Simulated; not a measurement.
# TiGe4: from a guess to a relaxed structure, part 2 of 2

Aim: relax a trial structure of TiGe4 and see where it ends.

DFT PBE, scalar-relativistic, plane waves, PAW. The steps go on from the part before.

### 4 Spin check on a coarse mesh

File input.yaml:

```yaml
crystal:
  lattice:
    - [4.8715498529, 0.0, 0.0]
    - [0.0, 4.8715498529, 0.0]
    - [0.0, 0.0, 4.8715498529]
  atoms:
    - { symbol: Ti, position: [0.0, 0.0, 0.0], spin: 1.0 }
    - { symbol: Ge, position: [0.0, 0.5, 0.5] }
    - { symbol: Ge, position: [0.5, 0.0, 0.5] }
    - { symbol: Ge, position: [0.5, 0.5, 0.0] }
    - { symbol: Ge, position: [0.5, 0.5, 0.5] }
basis:
  ecutwfc: 420
kpoints:
  mp_grid: { grid: [4, 4, 4] }
hamiltonian:
  xc: pbe
scf:
  occupations: { method: gaussian, width: 0.1 }
  lower_state_search: "off"
output:
  forces: true
  stress: true
  eigenvalues: true
  populations: true
magnetization:
  spin_polarized: true
```

Run with:

```
$ dft run input.yaml --threads 1 --pin off --max-ram 2560MiB --backend cpu --events-out ev --progress --plain --runs-dir out
```

Standard output (excerpt; [...] marks lines left out):

```text
[...]
SCF converged after 22 iterations
Magnetization: 1.5883 μB (34.7941 up, 33.2059 down)
Absolute magnetization: 1.7506 μB (∫|ρ↑−ρ↓|, with the PAW one-centre terms)
Spin contamination: 0.0976 ħ² per cell (⟨S²⟩ above its minimum at these occupations)
Per-site moments (μB) at R_I (Å): [(1.4179281646948942, 1.4209411985479912), (-0.006359997651494556, 1.004757157160625), (-0.0063599976514942735, 1.004757157160625), (-0.006359997651494493, 1.004757157160625), (0.008984641897465487, 1.004757157160625)]
Free energy (F): -19675.217420 eV
[...]
E sigma→0 (E₀):  -19675.201041 eV
Entropy (-TS):   -0.032757 eV (-6.551 meV/atom)
Fermi energy:    8.443996 eV
[...]
--- Forces (eV/Å), atoms counted from 1 ---
  atom   1  Ti    -0.00000000     0.00000000    -0.00000000
  atom   2  Ge     0.00000000    -0.00000000    -0.00000000
  atom   3  Ge     0.00000000    -0.00000000    -0.00000000
  atom   4  Ge     0.00000000    -0.00000000    -0.00000000
  atom   5  Ge     0.00000000    -0.00000000     0.00000000
[...]
--- Stress (GPa, compression-positive) ---
        1.045790       0.000000      -0.000000
       -0.000000       1.045790       0.000000
       -0.000000       0.000000       1.045790
  P = ⅓ Tr σ = 1.0458 GPa (10.458 kbar)
--- Band table (eV; the first three rows and the last of 20) ---
[...]
--- Löwdin populations: 5 sites ---
  site symbol       q [e]    m [muB]
     0     Ti     11.2454     1.6177
     1     Ge     14.1684    -0.0205
     2     Ge     14.1684    -0.0205
     3     Ge     14.1684    -0.0205
     4     Ge     14.0144     0.0182
  spilling = 0.003455 (of n_electrons = 68.000000)
```

Wall time 33 s (1 thread of Intel Xeon at 2.50GHz (Skylake/Cascade Lake), shared host); peak memory 0.46 GiB.

Per atom:

```
atom  moment in the atom's sphere (μB)  Löwdin electrons
 Ti1                              1.42             11.25
 Ge2                             -0.01             14.17
 Ge3                             -0.01             14.17
 Ge4                             -0.01             14.17
 Ge5                              0.01             14.01
```

The Löwdin counts miss 0.23 of the 68 electrons, which the atomic orbitals do not span, so they are no charges.

The same cell is solved with trial moments on Ti. The largest site moment that stays is 1.42 μB and the cell's total 1.59 μB. The workflow keeps spin only above 0.25 μB on a site, so spin is kept from here on.

### 5 Relaxation on the finer mesh

The end of the coarse run is made exact in the group found at a tolerance of 0.06 Å and reduced to its primitive cell.

Changes to input.yaml since step 4:

```diff
@@ -6,3 +6,3 @@
   atoms:
-    - { symbol: Ti, position: [0.0, 0.0, 0.0], spin: 1.0 }
+    - { symbol: Ti, position: [0.0, 0.0, 0.0], spin: 1.56 }
     - { symbol: Ge, position: [0.0, 0.5, 0.5] }
@@ -14,3 +14,3 @@
 kpoints:
-  mp_grid: { grid: [4, 4, 4] }
+  mp_grid: { grid: [8, 8, 8] }
 hamiltonian:
@@ -19,3 +19,2 @@
   occupations: { method: gaussian, width: 0.1 }
-  lower_state_search: "off"
 output:
@@ -27 +26,6 @@
   spin_polarized: true
+relax:
+  adjacent_minimum: "off"
+  f_tol: 0.01
+  max_steps: 80
+  cell: { stress_tol: 0.05 }
```

Run with:

```
$ dft run input.yaml --threads 1 --pin off --max-ram 2560MiB --backend cpu --events-out ev --progress --plain --runs-dir out
```

Standard output:

```text
Warning: RAYON_NUM_THREADS=1 ignored (pool sized by the plan → 1); use --threads N
[... 9 set-up lines as earlier in the session ...]
Crystal: 5 atoms, lattice volume = 115.612 Å³
Basis set: ecut = 420 eV, 2301 PW (Γ), exchange–correlation on 72×72×72 points (8 copies of the dense FFT grid, shifted against one another)
Bands: 42, of which v1, the nominal top of the filled ones, is band 34 counted from 1 (33 counted from 0)
[... 1 set-up line as earlier in the session ...]
Space group: Pm-3m (ITA 221), of the structure as read, at distance tolerance 4.9e-5 Å
Magnetic group: BNS 221.92 (UNI 1594), of the structure as read, at distance tolerance 4.9e-5 Å
k-points: 35 of 512
[... 5 set-up lines as earlier in the session ...]
Initial density: superposition of atomic densities (chi_scale 0.1, normalization cell, long waves kept (reshape's long-wave potential 0.00 eV rms))
Starting moments: Σ|m| = 1.56 μB on 1 of 5 sites
[... 2 set-up lines as earlier in the session ...]
iter 1 solved again at ethr=1.43e-3 eV; its pass at ethr=3.10e-3 eV (dr2=9.69e-1 eV) is discarded
SCF iter   1: F=—  HF=-19675.042603 eV  |F-HF|=—  |Δ(HF+E_count)|=         —  Δρ=1.62e-2 (↑1.62e-2 ↓1.13e-2)  dr2=9.67e-1  dr2_m=2.19e-2  M=1.940 μB ∫|m|=1.944 μB  β_m=0.30  ethr=1.43e-3  ⟨swp⟩=1.0  Hψ=15207  notcnv=0
Mixer restart at iter 1: flushing history
preconditioner: auto → Kerker (q_TF=auto, 2.497 Å⁻¹)  [metal: Δε(μ)=0.007 eV  Ē_g=18.794 eV  σ=0.100 eV  W_gap=0.04  n_scr=26 (ndim 8)  ℏωp=26.8 eV  f_vac=0.000  D(μ)=7.25/eV (n_scr^D=80)]
spin=Collinear: Kerker preconditioning applied to the charge; magnetization (m = ρ↑ − ρ↓) channel mixes plain (no charge-response kernel on spin).
SCF iter   2: F=—  HF=-19675.106070 eV  |F-HF|=—  |Δ(HF+E_count)|=   6.35e-2  Δρ=1.14e-2 (↑1.14e-2 ↓7.98e-3)  dr2=4.53e-1  dr2_m=1.33e-2  M=1.963 μB ∫|m|=1.969 μB  β_m=0.56  ethr=1.42e-3  ⟨swp⟩=2.0  Hψ=3577  notcnv=0
SCF iter   3: F=—  HF=-19675.139044 eV  |F-HF|=—  |Δ(HF+E_count)|=   3.30e-2  Δρ=4.54e-3 (↑4.54e-3 ↓2.59e-3)  dr2=3.98e-2  dr2_m=3.59e-3  M=2.007 μB ∫|m|=2.027 μB  β_m=0.63  ethr=6.65e-4  ⟨swp⟩=2.7  Hψ=4596  notcnv=0  defer=30
SCF iter   4: F=—  HF=-19675.137645 eV  |F-HF|=—  |Δ(HF+E_count)|=         —  Δρ=1.94e-3 (↑1.94e-3 ↓7.51e-4)  dr2=3.43e-3  dr2_m=8.81e-4  M=2.014 μB ∫|m|=2.049 μB  β_m=0.63  ethr=5.86e-5  ⟨swp⟩=2.0  Hψ=5831  notcnv=0  defer=69
Mixer restart at iter 4: flushing history
SCF iter   5: F=—  HF=-19675.141514 eV  |F-HF|=—  |Δ(HF+E_count)|=   3.87e-3  Δρ=1.31e-3 (↑1.31e-3 ↓4.18e-4)  dr2=1.71e-3  dr2_m=4.12e-4  M=2.009 μB ∫|m|=2.047 μB  β_m=0.81  ethr=5.05e-6  ⟨swp⟩=2.0  Hψ=5234  notcnv=0  defer=69
SCF iter   6: F=—  HF=-19675.143108 eV  |F-HF|=—  |Δ(HF+E_count)|=   1.59e-3  Δρ=6.54e-4 (↑6.54e-4 ↓2.63e-4)  dr2=3.08e-4  dr2_m=1.10e-4  M=2.009 μB ∫|m|=2.052 μB  β_m=0.75  ethr=2.52e-6  ⟨swp⟩=2.0  Hψ=5360  notcnv=0  defer=68
SCF iter   7: F=—  HF=-19675.143035 eV  |F-HF|=—  |Δ(HF+E_count)|=   7.29e-5  Δρ=4.28e-4 (↑4.28e-4 ↓6.94e-5)  dr2=2.44e-4  dr2_m=4.81e-5  M=2.011 μB ∫|m|=2.056 μB  β_m=0.87  ethr=4.53e-7  ⟨swp⟩=2.0  Hψ=5365  notcnv=0  defer=68
SCF iter   8: F=—  HF=-19675.143194 eV  |F-HF|=—  |Δ(HF+E_count)|=   1.59e-4  Δρ=1.59e-4 (↑1.59e-4 ↓5.35e-5)  dr2=1.82e-5  dr2_m=5.41e-6  M=2.010 μB ∫|m|=2.056 μB  β_m=0.90  ethr=3.59e-7  ⟨swp⟩=2.0  Hψ=5356  notcnv=0  defer=68
SCF iter   9: F=—  HF=-19675.143215 eV  |F-HF|=—  |Δ(HF+E_count)|=   2.07e-5  Δρ=8.88e-5 (↑8.88e-5 ↓1.90e-5)  dr2=1.64e-5  dr2_m=1.88e-6  M=2.010 μB ∫|m|=2.056 μB  β_m=0.92  ethr=2.68e-8  ⟨swp⟩=2.0  Hψ=5344  notcnv=0  defer=68
SCF iter  10: F=—  HF=-19675.143214 eV  |F-HF|=—  |Δ(HF+E_count)|=   3.72e-7  Δρ=3.69e-5 (↑3.69e-5 ↓1.08e-5)  dr2=2.79e-6  dr2_m=2.80e-7  M=2.009 μB ∫|m|=2.055 μB  β_m=0.95  ethr=2.42e-8  ⟨swp⟩=2.0  Hψ=5259  notcnv=0  defer=68
SCF iter  11: F=—  HF=-19675.143215 eV  |F-HF|=—  |Δ(HF+E_count)|=   3.89e-7  Δρ=1.85e-5 (↑1.85e-5 ↓5.02e-6)  dr2=6.29e-7  dr2_m=1.01e-7  M=2.009 μB ∫|m|=2.055 μB  β_m=0.97  ethr=4.10e-9  ⟨swp⟩=1.7  Hψ=4393  notcnv=0  defer=68
SCF iter  12: F=—  HF=-19675.143215 eV  |F-HF|=—  |Δ(HF+E_count)|=   2.96e-8  Δρ=3.35e-6 (↑3.35e-6 ↓1.37e-6)  dr2=2.68e-8  dr2_m=2.83e-9  M=2.009 μB ∫|m|=2.055 μB  β_m=0.80  ethr=9.24e-10  ⟨swp⟩=2.0  Hψ=5254  notcnv=0  defer=68
SCF iter  13: F=-19675.143215 eV  HF=-19675.143215 eV  |F-HF|=2.61e-8  |Δ(HF+E_count)|=  8.48e-10  Δρ=3.12e-6 (↑3.12e-6 ↓6.07e-7)  dr2=2.67e-8  dr2_m=2.35e-9  M=2.009 μB ∫|m|=2.055 μB  ethr=3.93e-11  ⟨swp⟩=4.0  Hψ=9620  notcnv=0
the search or the solves at the SCF's close seem to have found levels that the self-consistency loop had missed (the run counts 3). By its estimate they hold under 1e-12 electrons; where the run keeps them, the occupations were computed again with them
SCF 1 converged in 13 iterations: F = -19675.143215 eV  dr2 = 2.67e-8
relax step   1: F+E_penalty+E_count = -19675.14321472 eV  Δ(F+E_penalty+E_count) = +0.000e0 eV  max|allowed force component| = 3.090e-29 eV/Å  Δτ_max = 0.0000 Å  P = +0.616 GPa  Ω = 115.612 Å³  (13 SCF iters, dr2 threshold 1.00e-7 eV, accepted)
[... 18 lines left out ...]
relax step   2: F+E_penalty+E_count = -19675.14549690 eV  Δ(F+E_penalty+E_count) = -2.282e-3 eV  max|allowed force component| = 6.396e-30 eV/Å  Δτ_max = 0.0000 Å  P = +0.140 GPa  Ω = 116.654 Å³  energy of the carried Pulay correction = -1.650e-4 eV  (8 SCF iters, dr2 threshold 5.00e-7 eV, accepted)
[... 9 lines left out ...]
relax step   3: F+E_penalty+E_count = -19675.14558652 eV  Δ(F+E_penalty+E_count) = -8.962e-5 eV  max|allowed force component| = 7.218e-30 eV/Å  Δτ_max = 0.0000 Å  P = +0.003 GPa  Ω = 116.965 Å³  energy of the carried Pulay correction = -2.139e-4 eV  (4 SCF iters, dr2 threshold 4.92e-8 eV, accepted)
[... 15 lines left out ...]
relax step   4: F+E_penalty+E_count = -19675.14580523 eV  Δ(F+E_penalty+E_count) = -2.187e-4 eV  max|allowed force component| = 1.026e-29 eV/Å  Δτ_max = 0.0000 Å  P = +0.003 GPa  Ω = 116.965 Å³  stress off target by 3.09e-3 GPa  SCF on the basis re-selected at this cell (its energy is not comparable with the rows above)  (10 SCF iters)
basis re-selected at this cell: Δ(F+E_penalty+E_count) = -2.187e-4 eV, ΔP = +0.000 GPa vs the last step (what re-selecting the basis moved, of the pressure what is left beyond the Pulay correction that the steps carried, after the strain that the cell walked since its last selection, with what the two solves' SCF thresholds leave and, on support functions, any second-order correction that the steps lacked; it is no measure of the basis error at this ecutwfc). This SCF's stress stands 3.09e-3 GPa from its target on what of the cell is left free (relax.cell.stress_tol is 5.00e-2 GPa) and its largest allowed force component is 1.03e-29 eV/Å (relax.f_tol is 1.00e-2 eV/Å): within both
SCF converged after 10 iterations
Magnetization: 2.0187 μB (35.0093 up, 32.9907 down)
Absolute magnetization: 2.0687 μB (∫|ρ↑−ρ↓|, with the PAW one-centre terms)
Spin contamination: 0.1075 ħ² per cell (⟨S²⟩ above its minimum at these occupations)
Per-site moments (μB) at R_I (Å): [(1.7090165258431778, 1.4264643553357086), (0.006535395954726089, 1.0086626187787766), (0.00653539595472616, 1.0086626187787766), (0.006535395954726351, 1.0086626187787766), (0.02715012495666144, 1.0086626187787766)]
Free energy (F): -19675.145805 eV
Harris-Foulkes:  -19675.145805 eV  (|F-HF|=0.00e0)
Internal energy: -19675.119571 eV  (E = F + TS)
E sigma→0 (E₀):  -19675.132688 eV
Entropy (-TS):   -0.026234 eV (-5.247 meV/atom)
Fermi energy:    8.554406 eV
--- Per-component energies (eV) ---
  E_band       = -818.499181
  E_kinetic    = 708.761795
  E_local      = -11045.462087  (includes V_loc(G=0)·N_el)
  E_nonlocal   = 1677.097372
  E_hartree    = 4809.844923
  E_xc         = -395.980485
  E_vxc        = -374.827169  (∫ρ·V_xc dr)
  E_paw        = -9117.272188  (= ΣΔE_a)
  E_vpaw       = -1403.760232  (= ΣTr[D̂ρ^β])
  E_aug_tail   = 0.001296  (compensation charges beyond the density's cutoff)
  E_ewald      = -6312.110198
  E_smearing   = -0.026234  (= −TS)
  E_closure    = 0.000000  (closes the sum)
  Σ components = -19675.145805   (vs F -19675.145805, Δ=0.00e0)
--- Forces (eV/Å), atoms counted from 1 ---
  atom   1  Ti    -0.00000000     0.00000000     0.00000000
  atom   2  Ge    -0.00000000    -0.00000000    -0.00000000
  atom   3  Ge    -0.00000000    -0.00000000     0.00000000
  atom   4  Ge     0.00000000    -0.00000000     0.00000000
  atom   5  Ge    -0.00000000    -0.00000000    -0.00000000
  max |Σ_I F_I| component: 2.24e-29 eV/Å
--- Stress (GPa, compression-positive) ---
        0.003087       0.000000      -0.000000
        0.000000       0.003087      -0.000000
       -0.000000      -0.000000       0.003087
  P = ⅓ Tr σ = 0.0031 GPa (0.031 kbar)
--- Band table (eV; the first three rows and the last of 70) ---
  k-point 0 ↑: bands = ["-49.5104", "-25.7711", "-25.7711", "-25.7711", "-16.6730", "-16.6730", "-16.4992", "-16.4992", "-16.4992", "-16.2378", "-16.1459", "-16.1459", "-16.1433", "-16.1433", "-16.1433", "-16.1365", "-16.1365", "-16.1365", "-16.1271", "-16.1207", "-16.1207", "-16.1207", "-16.0136", "-16.0136", "-4.1384", "1.6378", "1.6378", "3.5226", "3.5226", "3.5226", "4.4069", "8.3307", "8.3307", "8.3307", "8.7414", "8.7414", "9.6309", "9.6309", "9.6309", "9.8936", "9.8936", "9.8936"]
[... 3 lines left out ...]
--- Relaxed structure (3 steps of the walk, 3 accepted, 1 SCFs on fresh bases) ---
  F+E_penalty+E_count = -19675.14580523 eV   max|allowed force component| = 1.026e-29 eV/Å   (the final SCF, on the basis selected at the relaxed cell)
  cell:  # Å, volume = 116.9650 Å³
    - [4.8904854243819464, 1.2839532962581571e-33, 9.62964972193618e-35]
    - [1.0271626370065257e-33, 4.8904854243819464, 3.209883240645393e-35]
    - [1.2839532962581572e-34, 3.209883240645393e-35, 4.8904854243819464]
  atoms:
    - { symbol: Ti, position: [-2.2644674182725383e-35, 1.0707188520147729e-35, 2.4708896584998073e-36] }
    - { symbol: Ge, position: [3.711482174555177e-36, 0.5, 0.5] }
    - { symbol: Ge, position: [0.5, -3.500427016206161e-36, 0.5] }
    - { symbol: Ge, position: [0.5, 0.5, -1.2354448292540962e-36] }
    - { symbol: Ge, position: [0.5, 0.5, 0.5] }
--- Löwdin populations: 5 sites ---
  site symbol       q [e]    m [muB]
     0     Ti     11.2286     1.9413
     1     Ge     14.1960     0.0042
     2     Ge     14.1960     0.0042
     3     Ge     14.1960     0.0042
     4     Ge     13.9531     0.0466
  spilling = 0.003386 (of n_electrons = 68.000000)
```

Wall time 3.9 min (1 thread of Intel Xeon at 2.50GHz (Skylake/Cascade Lake), shared host); peak memory 0.61 GiB.

The steps of the relaxation:

```
step  E - E(step 1) (eV/cell)  largest force component (eV/Å)  pressure (GPa)  volume (Å³)
   1                   0.0000                          0.0000            0.62       115.61
   2                  -0.0023                          0.0000            0.14       116.65
   3                  -0.0024                          0.0000            0.00       116.96
   4                  -0.0026                          0.0000            0.00       116.96
```

Step 1 is the start. Step 4 repeats the geometry before it on a plane-wave basis chosen anew for that cell, so its energy need not be comparable with the rows above.

|  | before | after | change |
| --- | --- | --- | --- |
| a (Å) | 4.872 | 4.890 | +0.4 % |
| b (Å) | 4.872 | 4.890 | +0.4 % |
| c (Å) | 4.872 | 4.890 | +0.4 % |
| volume (Å³/atom) | 23.12 | 23.39 | +1.2 % |
| shortest distance (Å) | 2.436 | 2.445 | +0.4 % |
| space group (0.01 Å) | Pm-3m | Pm-3m | same |

The run keeps the 48 symmetry operations of the start, so it could not have lowered the symmetry.

Site by site:

```
atom  moment in the atom's sphere (μB)  Löwdin electrons
 Ti1                              1.71             11.23
 Ge2                              0.01             14.20
 Ge3                              0.01             14.20
 Ge4                              0.01             14.20
 Ge5                              0.03             13.95
```

The Löwdin counts miss 0.23 of the 68 electrons, which the atomic orbitals do not span, so they are no charges.

### 6 Results

The summary covers parts 1 to 2. Changes of volume or cell count from the first structure of part 1.

| quantity | value |
| --- | --- |
| symmetry at the end (tolerance 0.05 Å) | space group Pm-3m (No. 221) |
| conventional cell | a = 4.890 Å, b = 4.890 Å, c = 4.890 Å, α = 90.00°, β = 90.00°, γ = 90.00° |
| volume | 23.39 Å³/atom |
| energy over the elements | +0.89 eV/atom |
| gap on the mesh | none (metal) |
| total moment | 2.02 μB/cell |

The space group Pm-3m (No. 221) is kept, and the volume per atom grows by 20.5 % from the first guess. The formation energy is positive, so the separate elements lie lower. No finished test with a distortion of lower symmetry is shown, so the end may be a saddle point. Other magnetic orders were not searched.
